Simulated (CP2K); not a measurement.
# GFN2-xTB run of PbO (SMILES [O][Pb])

What is the vertical ionisation energy of PbO at GFN2-xTB? 

The results are computed with CP2K 2026.2.

5 further runs of the same task are left out: 5 set aside as unsound or not needed.

### 1 The system as given

PbO has 2 atoms, charge 0, and is taken as a singlet. As SMILES, `[O][Pb]`. Geometry: the measured bond length.

Bond lengths: O1–Pb2 1.922 Å.

### 2 The energy at GFN2-xTB

The input, calc.inp:

```
&GLOBAL
  PROJECT_NAME calc
  RUN_TYPE ENERGY
  PRINT_LEVEL MEDIUM
&END GLOBAL

&FORCE_EVAL
  METHOD QS
  &DFT
    &QS
      METHOD XTB
      EPS_DEFAULT 1.0E-10
      &XTB
        GFN_TYPE TBLITE
        &TBLITE
          METHOD GFN2
        &END TBLITE
        CHECK_ATOMIC_CHARGES F
      &END XTB
    &END QS
    &POISSON
      PERIODIC NONE
      POISSON_SOLVER ANALYTIC
    &END POISSON
    &SCF
      SCF_GUESS ATOMIC
      EPS_SCF 1.0E-06
      MAX_SCF 150
      ADDED_MOS 8
      &DIAGONALIZATION
        ALGORITHM STANDARD
      &END DIAGONALIZATION
      &MIXING
        METHOD DIRECT_P_MIXING
        ALPHA 0.4
      &END MIXING
    &END SCF
    &PRINT
      &MOMENTS
        PERIODIC F
        REFERENCE COM
        MAX_MOMENT 1
      &END MOMENTS
      &MO ON
        ENERGIES T
        OCCUPATION_NUMBERS T
        NDIGITS 6
        &EACH
          QS_SCF 0
        &END EACH
        ADD_LAST NUMERIC
      &END MO
      &HIRSHFELD OFF
      &END HIRSHFELD
    &END PRINT
  &END DFT
  &SUBSYS
    &CELL
      ABC 8 8 9.9
      PERIODIC NONE
    &END CELL
    &COORD
      SCALED T
      O    0.50000000   0.50000000   0.40293874
      Pb   0.50000000   0.50000000   0.59706126
    &END COORD
  &END SUBSYS
&END FORCE_EVAL
```

The run is started by

```console
$ OMP_NUM_THREADS=1 cp2k.psmp calc.inp > calc.out
```

Standard output, shortened:

```text
CP2K| version string:                                       CP2K version 2026.2
[...]
 GLOBAL| Method name                                                        CP2K
[...]
 GLOBAL| Run type                                                         ENERGY
[...]
                             - Atoms:                                          2
[...]
                             - Spherical basis functions:                      8
[...]
 Number of electrons:                                                         10
[...]
  *** SCF run converged in    27 steps ***
[...]
  Fermi energy:                                                -0.28138856017279
[...]
 TB_DIPOLE| Moment [Debye]          0.00000000       0.00000000       5.77960312
 TB_DIPOLE| Derivative [a.u.]       0.00000000       0.00000000       0.00000000
[...]
 ENERGY| Total FORCE_EVAL ( QS ) energy [hartree]             -6.307864471186223
[...]
```

It took 0.26 s on 1 thread of Arm Neoverse V1, shared host.

### 3 The doublet cation, same level

The input, job.inp:

```
&GLOBAL
    PROJECT job
    RUN_TYPE ENERGY
    PRINT_LEVEL MEDIUM
&END GLOBAL
&FORCE_EVAL
    METHOD QS
    &DFT
        CHARGE 1
        MULTIPLICITY 2
        UNRESTRICTED_KOHN_SHAM T
        ! Quickstep
        &QS
            METHOD XTB
            EPS_DEFAULT 1.0E-10
            &XTB
                GFN_TYPE TBLITE
                &TBLITE
                    METHOD GFN2
                &END TBLITE
                CHECK_ATOMIC_CHARGES F
            &END XTB
        &END QS
        &POISSON
            PERIODIC NONE
            POISSON_SOLVER ANALYTIC
        &END POISSON
        ! self-consistent field
        &SCF
            SCF_GUESS ATOMIC
            EPS_SCF 1.0E-06
            MAX_SCF 150
            ADDED_MOS 8
            &DIAGONALIZATION
                ALGORITHM STANDARD
            &END DIAGONALIZATION
            &MIXING
                METHOD DIRECT_P_MIXING
                ALPHA 0.4
            &END MIXING
            &SMEAR ON
                METHOD FERMI_DIRAC
                ELECTRONIC_TEMPERATURE [K] 300
                FIXED_MAGNETIC_MOMENT 1.0
            &END SMEAR
        &END SCF
        ! extra output
        &PRINT
            &MOMENTS
                PERIODIC F
                REFERENCE COM
                MAX_MOMENT 1
            &END MOMENTS
            &MO ON
                ENERGIES T
                OCCUPATION_NUMBERS T
                NDIGITS 6
                &EACH
                    QS_SCF 0
                &END EACH
                ADD_LAST NUMERIC
            &END MO
            &HIRSHFELD OFF
            &END HIRSHFELD
        &END PRINT
    &END DFT
    ! atoms, cell and kinds
    &SUBSYS
        ! vacuum box
        &CELL
            ABC 8 8 9.9
            PERIODIC NONE
        &END CELL
        &COORD
            SCALED T
            O    0.50000000   0.50000000   0.40293874
            Pb   0.50000000   0.50000000   0.59706126
        &END COORD
    &END SUBSYS
&END FORCE_EVAL
```

The run is started by

```console
$ OMP_NUM_THREADS=1 cp2k.psmp -i job.inp > job.out 2>&1
```

Standard output, shortened:

```text
CP2K| version string:                                       CP2K version 2026.2
[...]
 GLOBAL| Method name                                                        CP2K
[...]
 GLOBAL| Run type                                                         ENERGY
[...]
 *** WARNING in qs_environment.F:2191 :: More ADDED_MOs requested for beta ***
 *** spin than available.                                                  ***
[...]
                             - Atoms:                                          2
[...]
                             - Spherical basis functions:                      8
[...]
 Number of electrons:                                                          5
[...]
  *** SCF run converged in    25 steps ***
[...]
  Fermi energy:                                                -0.62258029532950
[...]
 TB_DIPOLE| Moment [Debye]          0.00000000       0.00000000       3.19844634
 TB_DIPOLE| Derivative [a.u.]       0.00000000       0.00000000       0.00000000
[...]
 ENERGY| Total FORCE_EVAL ( QS ) energy [hartree]             -5.798126993281260
[...]
```

Run time: 0.3 s. Hardware: 1 thread of Arm Neoverse V1, shared host.

### 4 What came out

At GFN2-xTB:

| quantity | value |
| --- | --- |
| singlet PbO: total energy | -6.30786 Eh |
| singlet PbO: dipole moment (from atomic charges alone) | 5.78 D |
| singlet PbO: HOMO energy | -9.84 eV |
| singlet PbO: LUMO energy | -6.73 eV |
| singlet PbO: HOMO–LUMO gap | 3.12 eV |
| doublet cation: total energy | -5.79813 Eh |
| doublet cation: HOMO energy (highest over α and β) | -18.61 eV |
| doublet cation: LUMO energy (lowest over α and β) | -18.03 eV |
| vertical ionisation energy (to the doublet cation) | 13.871 eV |

The vertical ionisation energy comes to 13.87 eV (320 kcal/mol). No empirical shift is applied, and without it xTB methods put this difference several eV too high. The dipole (singlet PbO) comes from point charges on the atoms alone, without atomic dipoles, so it is partial.
